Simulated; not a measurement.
# C65O2 slab: levels of theory, part 3 of 3

The task, for C65O2 slab: compare levels of theory; the runs are relaxing the atoms and phonons.

DFT PBE+D3(BJ), scalar-relativistic, plane waves, PAW, and further levels as typed in the inputs. The steps go on from the part before.

## (5) Relaxing the atoms: PBE+D4

Against the reference cell of the series, 1 atom is moved.

input.yaml reads:

```yaml
crystal:
  lattice:
    - [9.84, 0.0, 0.0]
    - [-4.92, 8.5216899732, 0.0]
    - [0.0, 0.0, 21.35]
  atoms:
    - { symbol: C, position: [0.0, 0.0, 0.5784543326] }
    - { symbol: C, position: [0.0833333333, 0.1666666667, 0.5784543326] }
    - { symbol: C, position: [0.0, 0.0, 0.4215456674] }
    - { symbol: C, position: [0.1666666667, 0.0833333333, 0.4215456674] }
    - { symbol: C, position: [0.0, 0.25, 0.5784543326] }
    - { symbol: C, position: [0.0833333333, 0.4166666667, 0.5784543326] }
    - { symbol: C, position: [0.0, 0.25, 0.4215456674] }
    - { symbol: C, position: [0.1666666667, 0.3333333333, 0.4215456674] }
    - { symbol: C, position: [0.0, 0.5, 0.5784543326] }
    - { symbol: C, position: [0.0833333333, 0.6666666667, 0.5784543326] }
    - { symbol: C, position: [0.0, 0.5, 0.4215456674] }
    - { symbol: C, position: [0.1666666667, 0.5833333333, 0.4215456674] }
    - { symbol: C, position: [0.0, 0.75, 0.5784543326] }
    - { symbol: C, position: [0.0833333333, 0.9166666667, 0.5784543326] }
    - { symbol: C, position: [0.0, 0.75, 0.4215456674] }
    - { symbol: C, position: [0.1666666667, 0.8333333333, 0.4215456674] }
    - { symbol: C, position: [0.25, 0.0, 0.5784543326] }
    - { symbol: C, position: [0.3333333333, 0.1666666667, 0.5784543326] }
    - { symbol: C, position: [0.25, 0.0, 0.4215456674] }
    - { symbol: C, position: [0.4166666667, 0.0833333333, 0.4215456674] }
    - { symbol: C, position: [0.25, 0.25, 0.5784543326] }
    - { symbol: C, position: [0.3333333333, 0.4166666667, 0.5784543326] }
    - { symbol: C, position: [0.25, 0.25, 0.4215456674] }
    - { symbol: C, position: [0.4166666667, 0.3333333333, 0.4215456674] }
    - { symbol: C, position: [0.25, 0.5, 0.5784543326] }
    - { symbol: C, position: [0.3333333333, 0.6666666667, 0.5784543326] }
    - { symbol: C, position: [0.25, 0.5, 0.4215456674] }
    - { symbol: C, position: [0.4166666667, 0.5833333333, 0.4215456674] }
    - { symbol: C, position: [0.25, 0.75, 0.5784543326] }
    - { symbol: C, position: [0.3333333333, 0.9166666667, 0.5784543326] }
    - { symbol: C, position: [0.25, 0.75, 0.4215456674] }
    - { symbol: C, position: [0.4166666667, 0.8333333333, 0.4215456674] }
    - { symbol: C, position: [0.5, 0.0, 0.5784543326] }
    - { symbol: C, position: [0.5833333333, 0.1666666667, 0.5784543326] }
    - { symbol: C, position: [0.5, 0.0, 0.4215456674] }
    - { symbol: C, position: [0.6666666667, 0.0833333333, 0.4215456674] }
    - { symbol: C, position: [0.5, 0.25, 0.5784543326] }
    - { symbol: C, position: [0.5833333333, 0.4166666667, 0.5784543326] }
    - { symbol: C, position: [0.5, 0.25, 0.4215456674] }
    - { symbol: C, position: [0.6666666667, 0.3333333333, 0.4215456674] }
    - { symbol: C, position: [0.5, 0.5, 0.5784543326] }
    - { symbol: C, position: [0.5833333333, 0.6666666667, 0.5784543326] }
    - { symbol: C, position: [0.5, 0.5, 0.4215456674] }
    - { symbol: C, position: [0.6666666667, 0.5833333333, 0.4215456674] }
    - { symbol: C, position: [0.5, 0.75, 0.5784543326] }
    - { symbol: C, position: [0.5833333333, 0.9166666667, 0.5784543326] }
    - { symbol: C, position: [0.5, 0.75, 0.4215456674] }
    - { symbol: C, position: [0.6666666667, 0.8333333333, 0.4215456674] }
    - { symbol: C, position: [0.75, 0.0, 0.5784543326] }
    - { symbol: C, position: [0.8333333333, 0.1666666667, 0.5784543326] }
    - { symbol: C, position: [0.75, 0.0, 0.4215456674] }
    - { symbol: C, position: [0.9166666667, 0.0833333333, 0.4215456674] }
    - { symbol: C, position: [0.75, 0.25, 0.5784543326] }
    - { symbol: C, position: [0.8333333333, 0.4166666667, 0.5784543326] }
    - { symbol: C, position: [0.75, 0.25, 0.4215456674] }
    - { symbol: C, position: [0.9166666667, 0.3333333333, 0.4215456674] }
    - { symbol: C, position: [0.75, 0.5, 0.5784543326] }
    - { symbol: C, position: [0.8333333333, 0.6666666667, 0.5784543326] }
    - { symbol: C, position: [0.75, 0.5, 0.4215456674] }
    - { symbol: C, position: [0.9166666667, 0.5833333333, 0.4215456674] }
    - { symbol: C, position: [0.75, 0.75, 0.5784543326] }
    - { symbol: C, position: [0.8333333333, 0.9166666667, 0.5784543326] }
    - { symbol: C, position: [0.75, 0.75, 0.4215456674] }
    - { symbol: C, position: [0.9166666667, 0.8333333333, 0.4215456674] }
    - { symbol: O, position: [0.057539433, 0.0927211426, 0.7274004684] }
    - { symbol: C, position: [0.1666666667, 0.0833333333, 0.7259953162] }
    - { symbol: O, position: [0.2855691057, 0.0833333333, 0.7259953162] }
scf:
  occupations: { method: gaussian, width: 0.05 }
output:
  forces: true
hamiltonian:
  xc: pbe
  dispersion: d4
kpoints:
  mp_grid: { grid: [3, 3, 1] }
efield:
  axis: 3
  dipole_correction: true
relax:
  f_tol: 0.004
  max_steps: 50
  constraints:
    - { sites: [0, 1, 2, 3, 4, 5, 6, 7, 8, 9, 10, 11, 12, 13, 14, 15, 16, 17, 18, 19, 20, 21, 22, 23, 24, 25, 26, 27, 28, 29, 30, 31, 32, 33, 34, 35, 36, 37, 38, 39, 40, 41, 42, 43, 44, 45, 46, 47, 48, 49, 50, 51, 52, 53, 54, 55, 56, 57, 58, 59, 60, 61, 62, 63] }
```

The run is started by

```console
$ dft run input.yaml --threads 8 --pin off --max-ram 12288MiB --backend cpu --events-out ev --progress --plain --runs-dir out
```

Standard output:

```text
Warning: RAYON_NUM_THREADS=8 ignored (pool sized by the plan → 8); use --threads N
Engine: dft, aarch64-unknown-linux-gnu
Pseudopotentials: kind: paw
Pseudopotential: C, paw, valence charge 4, recommended cutoff 420 eV (normal), C.paw
Pseudopotential: O, paw, valence charge 6, recommended cutoff 420 eV (normal), O.paw
Functional definition: PBE
  parameter kappa = 0.804
  parameter beta = 0.06672455060314922
  exchange = pbe_x(kappa = kappa, mu = beta*pi^2/3)
  correlation = pbe_c(beta = beta)
Crystal: 67 atoms, lattice volume = 1790.271 Å³
Basis set: ecut = 420 eV, 35123 PW (Γ), exchange–correlation on 144×144×288 points (8 copies of the dense FFT grid, shifted against one another)
Bands: 203, of which v1, the nominal top of the filled ones, is band 136 counted from 1 (135 counted from 0)
Symmetry: 1 space group operations
Space group: P1 (ITA 1), of the structure as read, at distance tolerance 1.2e-4 Å
k-points: 5 of 9 (time reversal used)
Non-local potential: C, projectors of the file, l = 0: 2, l = 1: 2, l = 2: 1
Non-local potential: O, projectors of the file, l = 0: 2, l = 1: 2, l = 2: 1
PAW form: soft (Blöchl's): semilocal exchange-correlation on the pseudo side does not see the compensation charge
PAW one-centre angular grid: C, 110 points (default); XC on 64 Gauss nodes
PAW one-centre angular grid: O, 110 points (default); XC on 64 Gauss nodes
Initial density: superposition of atomic densities (neutral atoms: chi_scale 0, normalization atom), corrected by the library's trained network
Initial wavefunctions: pseudopotential atomic-orbital guess
Functional: x = pbe(κ = 0.804, μ = 0.2195149727645171), c = pbe(β = 0.06672455060314922)
SCF iter   1: F=—  HF=-17453.666881 eV  |F-HF|=—  |Δ(HF+E_count)|=         —  Δρ=2.59e-3  dr2=1.68e-1  ethr=1.77e-3  p=-0.113 e·Å  D=-1.14e-2 V/Å  ΔV_dip=0.24 eV  dr2_dipole=3.26e-3  V_vac-E_F(+/−)=4.75/4.51 eV  ⟨swp⟩=11.6  Hψ=6734  notcnv=0  defer=197
efield: sawtooth ramp at fractional position 0.0245 (placed from the atoms, in the widest stretch of the axis that holds none; the zero of the levels goes with the place), width 0.1000; the density the first Hamiltonian is built on has a dipole p = -0.113 e·Å; the dipole correction subtracts the counter field D = -1.14e-2 V/Å, which shifts the + side's vacuum level by +0.24 eV against the − side's; the planar-averaged density in the ramp window peaks in size at 1.1e-4 e/Å³
preconditioner: auto → LDOS  [metal: Δε(μ)=0.011 eV  Ē_g=14.674 eV  σ=0.050 eV  W_gap=0.12  n_scr=246 (ndim 8)  ℏωp=14.4 eV  f_vac=0.643  D(μ)=9.91/eV (n_scr^D=36)  β→1.0]
SCF iter   2: F=—  HF=-17453.703161 eV  |F-HF|=—  |Δ(HF+E_count)|=   3.63e-2  Δρ=3.36e-3  dr2=2.25e-1  ethr=6.17e-5  p=-0.001 e·Å  D=-6.04e-5 V/Å  ΔV_dip=0.00 eV  dr2_dipole=3.05e-4  V_vac-E_F(+/−)=4.22/4.22 eV  ⟨swp⟩=3.0  Hψ=1926  notcnv=0  defer=303
SCF iter   3: F=—  HF=-17453.663702 eV  |F-HF|=—  |Δ(HF+E_count)|=   3.95e-2  Δρ=2.19e-3  dr2=7.53e-2  ethr=6.17e-5  p=-0.005 e·Å  D=-5.18e-4 V/Å  ΔV_dip=0.01 eV  dr2_dipole=3.56e-5  V_vac-E_F(+/−)=4.26/4.25 eV  ⟨swp⟩=3.0  Hψ=1486  notcnv=0  defer=303
SCF iter   4: F=—  HF=-17453.645551 eV  |F-HF|=—  |Δ(HF+E_count)|=   1.82e-2  Δρ=4.60e-4  dr2=3.94e-3  ethr=2.77e-5  p=-0.008 e·Å  D=-7.83e-4 V/Å  ΔV_dip=0.02 eV  dr2_dipole=8.95e-7  V_vac-E_F(+/−)=4.28/4.26 eV  ⟨swp⟩=2.0  Hψ=1641  notcnv=0  defer=303
SCF iter   5: F=—  HF=-17453.644974 eV  |F-HF|=—  |Δ(HF+E_count)|=   5.76e-4  Δρ=2.69e-4  dr2=1.32e-3  ethr=1.45e-6  p=-0.009 e·Å  D=-9.11e-4 V/Å  ΔV_dip=0.02 eV  dr2_dipole=7.13e-8  V_vac-E_F(+/−)=4.28/4.26 eV  ⟨swp⟩=3.0  Hψ=1575  notcnv=0  defer=303
SCF iter   6: F=—  HF=-17453.644776 eV  |F-HF|=—  |Δ(HF+E_count)|=   1.98e-4  Δρ=5.81e-5  dr2=5.94e-5  ethr=4.85e-7  p=-0.009 e·Å  D=-8.77e-4 V/Å  ΔV_dip=0.02 eV  dr2_dipole=1.83e-7  V_vac-E_F(+/−)=4.28/4.26 eV  ⟨swp⟩=3.0  Hψ=1434  notcnv=0  defer=303
SCF iter   7: F=—  HF=-17453.644476 eV  |F-HF|=—  |Δ(HF+E_count)|=   3.00e-4  Δρ=1.98e-5  dr2=1.13e-5  ethr=2.19e-8  p=-0.009 e·Å  D=-8.87e-4 V/Å  ΔV_dip=0.02 eV  dr2_dipole=2.91e-9  V_vac-E_F(+/−)=4.28/4.26 eV  ⟨swp⟩=2.6  Hψ=1395  notcnv=0  defer=303
SCF iter   8: F=—  HF=-17453.644483 eV  |F-HF|=—  |Δ(HF+E_count)|=   6.88e-6  Δρ=8.83e-6  dr2=1.76e-6  ethr=4.14e-9  p=-0.009 e·Å  D=-8.98e-4 V/Å  ΔV_dip=0.02 eV  dr2_dipole=1.54e-10  V_vac-E_F(+/−)=4.28/4.26 eV  ⟨swp⟩=2.0  Hψ=1105  notcnv=0  defer=303
SCF iter   9: F=-17453.644487 eV  HF=-17453.644486 eV  |F-HF|=8.96e-7  |Δ(HF+E_count)|=   2.61e-6  Δρ=3.12e-6  dr2=2.89e-7  ethr=1.47e-10  p=-0.009 e·Å  D=-9.08e-4 V/Å  ΔV_dip=0.02 eV  dr2_dipole=1.34e-9  V_vac-E_F(+/−)=4.28/4.26 eV  ⟨swp⟩=4.0  Hψ=3077  notcnv=0
SCF 1 converged in 9 iterations: F = -17453.644487 eV  dr2 = 2.89e-7
relax step   1: F+E_penalty+E_count = -17453.64448664 eV  Δ(F+E_penalty+E_count) = +0.000e0 eV  max|allowed force component| = 5.267e0 eV/Å  Δτ_max = 0.0000 Å  (9 SCF iters, dr2 threshold 4.00e-7 eV, accepted)
[... 13 lines left out ...]
relax step   2: F+E_penalty+E_count = -17453.77123403 eV  Δ(F+E_penalty+E_count) = -1.267e-1 eV  max|allowed force component| = 7.229e-1 eV/Å  Δτ_max = 0.1901 Å  (7 SCF iters, dr2 threshold 1.00e-4 eV, accepted)
[... 28 lines left out ...]
relax step   5: F+E_penalty+E_count = -17453.78234390 eV  Δ(F+E_penalty+E_count) = -5.129e-6 eV  max|allowed force component| = 1.125e-2 eV/Å  Δτ_max = 0.0000 Å  (5 SCF iters, accepted)
[... 48 lines left out ...]
relax step  10: F+E_penalty+E_count = -17453.78244059 eV  Δ(F+E_penalty+E_count) = -2.395e-5 eV  max|allowed force component| = 2.094e-3 eV/Å  Δτ_max = 0.0095 Å  (7 SCF iters, accepted)
[... 10 lines left out ...]
relax step  11: F+E_penalty+E_count = -17453.78247674 eV  Δ(F+E_penalty+E_count) = -3.615e-5 eV  max|allowed force component| = 2.578e-3 eV/Å  Δτ_max = 0.0117 Å  (7 SCF iters, accepted)
SCF converged after 7 iterations
Free energy (F): -17453.782477 eV
Harris-Foulkes:  -17453.782477 eV  (|F-HF|=4.26e-10)
Internal energy: -17453.769939 eV  (E = F + TS)
E sigma→0 (E₀):  -17453.776208 eV
Entropy (-TS):   -0.012537 eV (-0.187 meV/atom)
Fermi energy:    -0.555505 eV
Dipole field:    D = -0.000414 V/Å  (p = -0.004095 e·Å, saw-weighted, corrected)
Work function:   Φ+ = 4.2694 eV   Φ− = 4.2606 eV
Levels:          The Fermi level and band energies are counted from a zero that moves with the ramp; work functions are not
--- Per-component energies (eV) ---
  E_band       = -2681.476722
  E_kinetic    = 6264.069985
  E_local      = -141992.944326  (includes V_loc(G=0)·N_el)
  E_nonlocal   = 1875.098140
  E_hartree    = 67868.386658
  E_xc         = -3266.190502
  E_vxc        = -4048.892606  (∫ρ·V_xc dr)
  E_paw        = -6774.880430  (= ΣΔE_a)
  E_vpaw       = -515.440359  (= ΣTr[D̂ρ^β])
  E_aug_tail   = 0.005369  (compensation charges beyond the density's cutoff)
  E_efield     = 0.000001  (sawtooth field / dipole correction)
  E_vefield    = -0.145998  (∫n·V_field dr)
  E_ewald      = 58581.913158
  E_disp       = -9.227993  (pairwise vdW)
  E_smearing   = -0.012537  (= −TS)
  E_closure    = 0.000000  (closes the sum)
  Σ components = -17453.782477   (vs F -17453.782477, Δ=0.00e0)
--- Forces (eV/Å), atoms counted from 1 ---
  atom   1  C     -0.02004127     0.00635369    -0.04162935
  atom   2  C     -0.02080804    -0.00372585    -0.01924669
  atom   3  C     -0.00041998     0.00017021     0.01780631
  atom   4  C     -0.00002931     0.00002736    -0.00830251
  atom   5  C      0.00232906    -0.00735168    -0.01340424
  atom   6  C      0.00064889    -0.00869158     0.01136522
  atom   7  C     -0.00024380    -0.00038732     0.01764020
  atom   8  C     -0.00000874    -0.00014739    -0.00847911
  atom   9  C     -0.00142261    -0.00230114    -0.01639134
  atom  10  C      0.00141213     0.00048693     0.01165478
  atom  11  C     -0.00001805    -0.00022521     0.01766045
  atom  12  C      0.00008693     0.00016700    -0.00872148
  atom  13  C      0.00057431    -0.01440894    -0.00765992
  atom  14  C     -0.00072834     0.00876593     0.01368279
  atom  15  C      0.00000383     0.00005411     0.01787259
  atom  16  C      0.00025070     0.00006458    -0.00859823
  atom  17  C      0.01968974     0.00040952    -0.04306485
  atom  18  C      0.01762305    -0.00266542    -0.01419858
  atom  19  C      0.00038178     0.00016579     0.01783164
  atom  20  C      0.00014033     0.00006076    -0.00903612
  atom  21  C     -0.00351261    -0.00851392    -0.01474886
  atom  22  C     -0.00029016     0.01343821     0.01908886
  atom  23  C     -0.00005680     0.00009208     0.01760888
  atom  24  C     -0.00004207    -0.00012374    -0.00842849
  atom  25  C     -0.00250390    -0.00024105    -0.01468185
  atom  26  C      0.00184625     0.00176376     0.00984108
  atom  27  C     -0.00003573     0.00007556     0.01770747
  atom  28  C     -0.00001362     0.00006900    -0.00870013
  atom  29  C     -0.00037207     0.00947471    -0.01514116
  atom  30  C      0.00017011     0.00604378     0.01287971
  atom  31  C      0.00010567    -0.00007729     0.01766881
  atom  32  C      0.00008071     0.00003947    -0.00872540
  atom  33  C     -0.00717652     0.00090998    -0.01127370
  atom  34  C     -0.00681113    -0.00115841     0.01488600
  atom  35  C      0.00002898     0.00017136     0.01770132
  atom  36  C      0.00000151    -0.00018065    -0.00877397
  atom  37  C      0.00272168    -0.00537957    -0.01279496
  atom  38  C     -0.00036941    -0.00902764     0.01102145
  atom  39  C      0.00028243    -0.00038267     0.01768567
  atom  40  C      0.00003556    -0.00013740    -0.00879845
  atom  41  C      0.00133979    -0.00012752    -0.01503268
  atom  42  C     -0.00186717     0.00227688     0.00987170
  atom  43  C      0.00003067     0.00013481     0.01770167
  atom  44  C     -0.00009407     0.00014709    -0.00871603
  atom  45  C     -0.00042907     0.00212262    -0.01666621
  atom  46  C     -0.00044910     0.00379217     0.00964341
  atom  47  C     -0.00001524     0.00028229     0.01764264
  atom  48  C     -0.00008158     0.00003597    -0.00871446
  atom  49  C      0.00589223     0.00185165    -0.01160113
  atom  50  C      0.00698183    -0.00098983     0.01453099
  atom  51  C     -0.00000395     0.00020821     0.01771009
  atom  52  C     -0.00009115     0.00011502    -0.00903993
  atom  53  C     -0.00013727    -0.00400835    -0.01649610
  atom  54  C     -0.00023440    -0.00180754     0.00970280
  atom  55  C      0.00002441     0.00009456     0.01769387
  atom  56  C      0.00000472    -0.00017920    -0.00881164
  atom  57  C      0.00283351    -0.00225288    -0.01639727
  atom  58  C     -0.00144289     0.00038680     0.01133863
  atom  59  C      0.00001711    -0.00024053     0.01765576
  atom  60  C      0.00001778    -0.00023574    -0.00865503
  atom  61  C      0.00014852     0.00824006    -0.01543141
  atom  62  C      0.00102245     0.00678606     0.01356260
  atom  63  C     -0.00010924    -0.00005151     0.01767986
  atom  64  C     -0.00024063     0.00012548    -0.00860962
  atom  65  O      0.00257846     0.00041362    -0.00041854
  atom  66  C      0.00033881    -0.00135362    -0.00122743
  atom  67  O      0.00043581     0.00055922     0.00028065
  max |Σ_I F_I| component: 2.02e-5 eV/Å
--- Relaxed structure (11 steps of the walk, 11 accepted, 0 SCFs on fresh bases) ---
  F+E_penalty+E_count = -17453.78247674 eV   max|allowed force component| = 2.578e-3 eV/Å
  atoms:
    - { symbol: C, position: [0.0, 0.0, 0.5784543325999999] }
    - { symbol: C, position: [0.0833333333, 0.1666666667, 0.5784543325999999] }
    - { symbol: C, position: [0.0, 0.0, 0.42154566739999993] }
    - { symbol: C, position: [0.16666666670000002, 0.0833333333, 0.42154566739999993] }
    - { symbol: C, position: [0.0, 0.25, 0.5784543325999999] }
    - { symbol: C, position: [0.0833333333, 0.4166666667, 0.5784543325999999] }
    - { symbol: C, position: [0.0, 0.25, 0.42154566739999993] }
    - { symbol: C, position: [0.1666666667, 0.3333333333, 0.42154566739999993] }
    - { symbol: C, position: [0.0, 0.5, 0.5784543325999999] }
    - { symbol: C, position: [0.08333333330000003, 0.6666666667, 0.5784543325999999] }
    - { symbol: C, position: [0.0, 0.5, 0.42154566739999993] }
    - { symbol: C, position: [0.1666666667, 0.5833333333, 0.42154566739999993] }
    - { symbol: C, position: [0.0, 0.75, 0.5784543325999999] }
    - { symbol: C, position: [0.08333333329999998, 0.9166666667, 0.5784543325999999] }
    - { symbol: C, position: [0.0, 0.75, 0.42154566739999993] }
    - { symbol: C, position: [0.1666666667, 0.8333333333, 0.42154566739999993] }
    - { symbol: C, position: [0.25, 0.0, 0.5784543325999999] }
    - { symbol: C, position: [0.3333333333, 0.1666666667, 0.5784543325999999] }
    - { symbol: C, position: [0.25, 0.0, 0.42154566739999993] }
    - { symbol: C, position: [0.4166666667, 0.0833333333, 0.42154566739999993] }
    - { symbol: C, position: [0.25, 0.25, 0.5784543325999999] }
    - { symbol: C, position: [0.3333333333, 0.4166666667, 0.5784543325999999] }
    - { symbol: C, position: [0.25, 0.25, 0.42154566739999993] }
    - { symbol: C, position: [0.41666666669999997, 0.3333333333, 0.42154566739999993] }
    - { symbol: C, position: [0.25, 0.5, 0.5784543325999999] }
    - { symbol: C, position: [0.3333333333, 0.6666666667, 0.5784543325999999] }
    - { symbol: C, position: [0.25, 0.5, 0.42154566739999993] }
    - { symbol: C, position: [0.4166666667, 0.5833333333, 0.42154566739999993] }
    - { symbol: C, position: [0.25, 0.75, 0.5784543325999999] }
    - { symbol: C, position: [0.3333333333, 0.9166666667, 0.5784543325999999] }
    - { symbol: C, position: [0.25, 0.75, 0.42154566739999993] }
    - { symbol: C, position: [0.4166666667, 0.8333333333, 0.42154566739999993] }
    - { symbol: C, position: [0.5, 0.0, 0.5784543325999999] }
    - { symbol: C, position: [0.5833333333, 0.1666666667, 0.5784543325999999] }
    - { symbol: C, position: [0.5, 0.0, 0.42154566739999993] }
    - { symbol: C, position: [0.6666666667, 0.0833333333, 0.42154566739999993] }
    - { symbol: C, position: [0.5, 0.25, 0.5784543325999999] }
    - { symbol: C, position: [0.5833333333, 0.4166666667, 0.5784543325999999] }
    - { symbol: C, position: [0.5, 0.25, 0.42154566739999993] }
    - { symbol: C, position: [0.6666666666999999, 0.3333333333, 0.42154566739999993] }
    - { symbol: C, position: [0.5, 0.5, 0.5784543325999999] }
    - { symbol: C, position: [0.5833333333, 0.6666666667, 0.5784543325999999] }
    - { symbol: C, position: [0.5, 0.5, 0.42154566739999993] }
    - { symbol: C, position: [0.6666666666999999, 0.5833333333, 0.42154566739999993] }
    - { symbol: C, position: [0.5, 0.75, 0.5784543325999999] }
    - { symbol: C, position: [0.5833333333, 0.9166666667, 0.5784543325999999] }
    - { symbol: C, position: [0.5, 0.75, 0.42154566739999993] }
    - { symbol: C, position: [0.6666666667, 0.8333333333, 0.42154566739999993] }
    - { symbol: C, position: [0.75, 0.0, 0.5784543325999999] }
    - { symbol: C, position: [0.8333333333, 0.1666666667, 0.5784543325999999] }
    - { symbol: C, position: [0.75, 0.0, 0.42154566739999993] }
    - { symbol: C, position: [0.9166666667, 0.0833333333, 0.42154566739999993] }
    - { symbol: C, position: [0.75, 0.25, 0.5784543325999999] }
    - { symbol: C, position: [0.8333333333, 0.4166666667, 0.5784543325999999] }
    - { symbol: C, position: [0.75, 0.25, 0.42154566739999993] }
    - { symbol: C, position: [0.9166666667, 0.3333333333, 0.42154566739999993] }
    - { symbol: C, position: [0.75, 0.5, 0.5784543325999999] }
    - { symbol: C, position: [0.8333333333, 0.6666666667, 0.5784543325999999] }
    - { symbol: C, position: [0.75, 0.5, 0.42154566739999993] }
    - { symbol: C, position: [0.9166666667000001, 0.5833333333, 0.42154566739999993] }
    - { symbol: C, position: [0.75, 0.75, 0.5784543325999999] }
    - { symbol: C, position: [0.8333333332999999, 0.9166666667, 0.5784543325999999] }
    - { symbol: C, position: [0.75, 0.75, 0.42154566739999993] }
    - { symbol: C, position: [0.9166666667000001, 0.8333333333, 0.42154566739999993] }
    - { symbol: O, position: [0.057588852307675194, 0.09063307167385566, 0.733061420695588] }
    - { symbol: C, position: [0.17364302897534895, 0.08504543475480456, 0.7332719178493617] }
    - { symbol: O, position: [0.2896821937387999, 0.07943597939699897, 0.7336547132417577] }
```

Wall time 6 min (8 threads of Arm Neoverse N1, shared host); peak memory 7.1 GiB.

Step by step:

```
step  E - E(step 1) (eV/cell)  largest force component (eV/Å)
   1                   0.0000                          5.2668
   2                  -0.1267                          0.7229
   3                  -0.1312                          0.3839
   4                  -0.1379                          0.0112
   5                  -0.1379                          0.0113
   6                  -0.1379                          0.0136
   7                  -0.1379                          0.0022
   8                  -0.1379                          0.0022
   9                  -0.1379                          0.0018
  10                  -0.1380                          0.0021
  11                  -0.1380                          0.0026
```

Step 1 is the start.

## (6) Summary of results

This closing draws on all 3 parts.

```
step       level  energy (eV)  gap on the mesh (eV)     time
   2  PBE+D3(BJ)   -17452.448                  0.00   17 min
   3         PBE   -17444.579                   n/a  5.2 min
   4         LDA   -16901.702                   n/a   14 min
   5      PBE+D4   -17453.776                   n/a    6 min
```

Totals of different systems or levels have different zeros; only balanced differences at one level mean anything.

The final runs have no spin polarisation, so no magnetic state was tried and one may lie lower.
